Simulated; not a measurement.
# CdPd: how the settings move a single-point run

Aim: see which settings change the result for CdPd, by how much, and at what cost.

Program: an electronic-structure code. Level of theory: reference: DFT, r2SCAN, all-electron PAW with datasets made for the crystal, scalar-relativistic. These are calculated values, not measurements.

### Step 1. Starting point

It takes space group P4/mmm (No. 123, tetragonal). The conventional cell has a = 3.046 Å, b = 3.046 Å, c = 3.672 Å, α = 90.00°, β = 90.00°, γ = 90.00°. Cd (site symmetry 4/mmm) has 8 Pd at 2.83 Å and 4 Cd at 3.05 Å as nearest neighbours. Pd (site symmetry 4/mmm) has 8 Cd at 2.83 Å and 4 Pd at 3.05 Å as nearest neighbours.

Coordinates:

```xyz
2
Lattice="3.0461 0.0000 0.0000 0.0000 3.0461 0.0000 0.0000 0.0000 3.6721" Properties=species:S:1:pos:R:3 pbc="T T T"
Cd    0.0000    0.0000    0.0000
Pd    1.5231    1.5231    1.8360
```

### Step 2. The reference run

File input.yaml:

```yaml
crystal:
  lattice:
    - [3.0461125598, 0.0, 0.0]
    - [0.0, 3.0461125598, 0.0]
    - [0.0, 0.0, 3.6720619069]
  atoms:
    - { symbol: Cd, position: [0.0, 0.0, 0.0] }
    - { symbol: Pd, position: [0.5, 0.5, 0.5] }
kpoints:
  mp_grid: { grid: [12, 12, 10] }
scf:
  occupations: { method: fermi_dirac, width: 0.05 }
hamiltonian:
  xc: r2scan
  pseudopotentials: { kind: all_electron, datasets: crystal }
output:
  forces: true
  stress: true
  eigenvalues: true
  efg: { contact_densities: true }
```

Started as:

```bash
> dft run input.yaml --threads 1 --pin off --max-ram 2048MiB --backend cpu --events-out ev --progress --plain --runs-dir out
```

From the output:

```text
[...]
Basis set: ecut = 260 eV, 329 PW (Γ), exchange–correlation on 72×72×81 points (27 copies of the dense FFT grid, shifted against one another)
[...]
k-points: 168 of 1440
[...]
SCF iter   1: F=—  HF=-289584.196346 eV  |F-HF|=—  |Δ(HF+E_count)|=         —  Δρ=2.90e-2  dr2=5.18e-1  dr2_τ=2.63e-3  ethr=1.36e-3  ⟨swp⟩=3.3  Hψ=18896  notcnv=0
preconditioner: auto → Kerker (q_TF=auto, 2.778 Å⁻¹)  [metal: Δε(μ)=0.049 eV  Ē_g=12.138 eV  σ=0.050 eV  W_gap=0.24  n_scr=14 (ndim 8)  ℏωp=29.8 eV  f_vac=0.000  D(μ)=0.42/eV (n_scr^D=0)]
SCF iter   2: F=—  HF=-289584.115894 eV  |F-HF|=—  |Δ(HF+E_count)|=   8.05e-2  Δρ=1.76e-2  dr2=2.01e-1  dr2_τ=9.67e-5  ethr=1.36e-3  ⟨swp⟩=2.7  Hψ=7872  notcnv=0
[...]
SCF iter  12: F=—  HF=-289584.142229 eV  |F-HF|=—  |Δ(HF+E_count)|=   7.39e-8  Δρ=9.80e-6  dr2=4.92e-8  dr2_τ=6.31e-11  ethr=1.49e-9  ⟨swp⟩=3.0  Hψ=8710  notcnv=0
SCF iter  13: F=-289584.142229 eV  HF=-289584.142229 eV  |F-HF|=8.15e-10  |Δ(HF+E_count)|=   2.53e-8  Δρ=4.98e-6  dr2=1.38e-8  dr2_τ=7.70e-12  ethr=1.29e-10  ⟨swp⟩=3.0  Hψ=7569  notcnv=0
[...]
SCF converged after 13 iterations
Free energy (F): -289584.142234 eV
[...]
E sigma→0 (E₀):  -289584.140686 eV
[...]
Fermi energy:    19.371808 eV
[...]
  P = ⅓ Tr σ = -0.9675 GPa (-9.675 kbar)
[...]
```

Wall time 51 s (1 thread of Intel Xeon Platinum 8488C (Sapphire Rapids), shared host); peak memory 0.9 GiB.

### Step 3. Changing settings: n_extra_bands 16, xc lda

input.yaml, as its differences from that of step 2:

```diff
@@ -12,4 +12,5 @@
   occupations: { method: fermi_dirac, width: 0.05 }
+  n_extra_bands: 16
 hamiltonian:
-  xc: r2scan
+  xc: lda
   pseudopotentials: { kind: all_electron, datasets: crystal }
```

Started as:

```bash
> dft run input.yaml --threads 1 --pin off --max-ram 2048MiB --backend cpu --events-out ev --progress --plain --runs-dir out
```

Output (excerpt; [...] marks lines left out):

```text
[...]
scf.n_extra_bands = 16 over 11 filled bands (N_el = 22.0): the run solves 27 bands
Pd, Cd: output.efg is read without spin–orbit coupling, which moves field gradients at and beside such atoms by some per cent and up to a factor of two; PAW files take it under magnetization.noncollinear and magnetization.spin_orbit
[...]
Pseudopotentials: kind: all_electron
Pseudopotential: Cd, paw, valence charge 20, recommended cutoff 260 eV (normal), Koelling and Harmon's equation, gaussian nucleus
Pseudopotential: Pd, paw, valence charge 18, recommended cutoff 260 eV (normal), Koelling and Harmon's equation, gaussian nucleus
Functional definition: SPW92
[...]
Crystal: 2 atoms, lattice volume = 34.072 Å³
Basis set: ecut = 260 eV, 329 PW (Γ)
Bands: 27, of which v1, the nominal top of the filled ones, is band 11 counted from 1 (10 counted from 0)
Symmetry: 16 space group operations
Space group: P4/mmm (ITA 123), of the structure as read, at distance tolerance 3.2e-5 Å
k-points: 168 of 1440
[...]
SCF iter   1: F=—  HF=-289278.813693 eV  |F-HF|=—  |Δ(HF+E_count)|=         —  Δρ=5.29e-2  dr2=1.05e0  ethr=4.60e-3  ⟨swp⟩=3.3  Hψ=27312  notcnv=0
[...]
SCF iter   9: F=-289278.404040 eV  HF=-289278.404040 eV  |F-HF|=3.96e-9  |Δ(HF+E_count)|=   1.31e-7  Δρ=1.67e-6  dr2=1.24e-9  ethr=2.99e-10  ⟨swp⟩=3.0  Hψ=6680  notcnv=0
[...]
By the cutoff:   a pressure is off by up to 0.011 GPa (1.2 times the spheres' own share and the shells' term, over an atom's volume, and 0.004 GPa: a bound that held against runs at twice the plane waves)
Past the cutoffs: a stress includes 0.0015 GPa for waves and charges beyond them, in addition to the slope of what the spheres take
In the spheres:  the bands' charges fall short by 4.0e-7 e at most (sound up to 1e-3), those of shells solved beside the bands by 4.6e-7 e (sound up to 5e-4)
Fermi energy:    19.024625 eV
[...]
  The terms above E_closure are by the made datasets' own strengths, without shells solved beside the bands.
--- Forces (eV/Å), atoms counted from 1 ---
  atom   1  Cd    -0.00000000    -0.00000000     0.00000000
  atom   2  Pd     0.00000000    -0.00000000     0.00000000
[...]
--- Stress (GPa, compression-positive) ---
       -9.032055       0.000000       0.000000
        0.000000      -9.032055       0.000000
        0.000000       0.000000      -8.563420
  P = ⅓ Tr σ = -8.8758 GPa (-88.758 kbar)
  It holds what live shells' own plane waves past their cutoff add
--- PAW observables at the nuclei: V_zz in 10²¹ V/m², potentials from the cell's mean, atoms counted from 1 ---
  atom   1  Cd V_zz =    -3.895876   η = 0.0000   by run symmetry: allowed
            electrostatic potential = -7710.123906 V   contact ρ = 1031702.980301 e/Å³
  atom   2  Pd V_zz =    +3.274502   η = 0.0000   by run symmetry: allowed
            electrostatic potential = -7249.199343 V   contact ρ = 862070.943353 e/Å³
--- Band table (eV; the first three rows and the last of 168) ---
[... band rows left out ...]
[...]
```

Run time: 28 s. Hardware: 1 thread of Intel Xeon Platinum 8488C (Sapphire Rapids), shared host; peak memory 0.75 GiB.

Total energies don't compare across a change of functional; the pressure goes from -1.0 to -8.9 GPa. At this fixed cell a lower pressure means that this functional prefers a smaller volume than the reference. Cost: 9 SCF cycles against 13, 28 s against 51 s.

### Step 4. All runs together

| run | ending | energy change | pressure (GPa) | gap (eV) | force (eV/Å) | cycles | time |
| --- | --- | --- | --- | --- | --- | --- | --- |
| reference | converged | - | -1.0 | 0.00 | 0.00 | 13 | 51 s |
| 1: n_extra_bands 16, xc lda | converged | not comparable | -8.9 | 0.00 | 0.00 | 9 | 28 s |

Residual by cycle in the longest SCF loop of each run; runs are numbered as in the table. The quantity is the density residual dr2, in eV.

| cycle | reference | run 1 |
| --- | --- | --- |
| 1 | 0.518 | 1.05 |
| 2 | 0.201 | 0.264 |
| 3 | 0.0592 | 0.0594 |
| 4 | 0.0195 | 0.0731 |
| 5 | 0.00306 | 0.00666 |
| 6 | 0.00163 | 1.1e-4 |
| 8 | 2.2e-4 | 6.6e-8 |
| 9 | 5.5e-6 | 1.2e-9 |
| 10 | 2.6e-6 | - |
| 11 | 5.7e-7 | - |
| 12 | 4.9e-8 | - |
| 13 | 1.4e-8 | - |

**Reading.** After a change of functional the difference of the totals has no physical meaning; the pressure goes from -1.0 to -8.9 GPa. At this fixed cell a lower pressure means that this functional prefers a smaller volume than the reference. Cost: 9 SCF cycles against 13, 28 s against 51 s.
